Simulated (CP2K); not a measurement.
Runs of CP2K 2026.2 on CuF. The structure is tetragonal, space group P4/mmm (No. 123). Conventional cell: a = 2.471 Å, b = 2.471 Å, c = 3.417 Å, α = 90.00°, β = 90.00°, γ = 90.00°. Around Cu (site symmetry 4/mmm) lie 8 F at 2.44 Å and 4 Cu at 2.47 Å. F (site symmetry 4/mmm) has 8 Cu at 2.44 Å and 4 F at 2.47 Å as nearest neighbours. The cell was built by a generator and needn't be a form met in nature.

| level | cutoff radius of the dispersion sum (A) | gap on the mesh (eV) | pressure (GPa) | relaxed volume (Å³/atom) |
| --- | --- | --- | --- | --- |
| PBE+D3 | 20 | none | 0.0 | 10.63 |
| PBE | - | none | 0.0 | 11.04 |
| PBE+D2 | 20 | none | 0.0 | (a) |
| PBE+D3(BJ) | 20 | none | 0.0 | 10.63 |

Alike in all rows: task relaxation of cell and atoms; potentials or basis POTENTIAL_UZH Cu GTH-PBE-q11, F GTH-PBE-q7; DZVP-MOLOPT-PBE-GTH basis; no spin polarisation; cell relaxed; k mesh 8 × 8 × 6; smearing fermi-dirac 0.05 eV.

Problem. Estimate the missing entries.

Solution. (a) 10.76.

Caveats: the basis of atomic orbitals isn't converged, which shifts pressures, moduli and gaps; the run has no spin polarisation; semilocal functionals often make such compounds metallic where correlation or magnetic order opens a gap, which also shifts bond lengths; pairwise dispersion overbinds metals, which lowers pressure and volume (some runs).

A gap of «none» marks a metal or a gap under the smearing width.

Wall time of the runs with 2 atoms in the input: PBE+D2 cell relaxation, 10 min; PBE+D3 cell relaxation, 11 min; PBE cell relaxation, 12 min; PBE+D3(BJ) cell relaxation, 12 min. They ran on one thread of Intel Xeon Platinum 8375C (Ice Lake). Launch command: `OMP_NUM_THREADS=1 cp2k.psmp -i cuf_vcrelax.inp -o cuf_vcrelax.out`. Each time covers all that its run computed. The hosts were shared, so the times are rough.
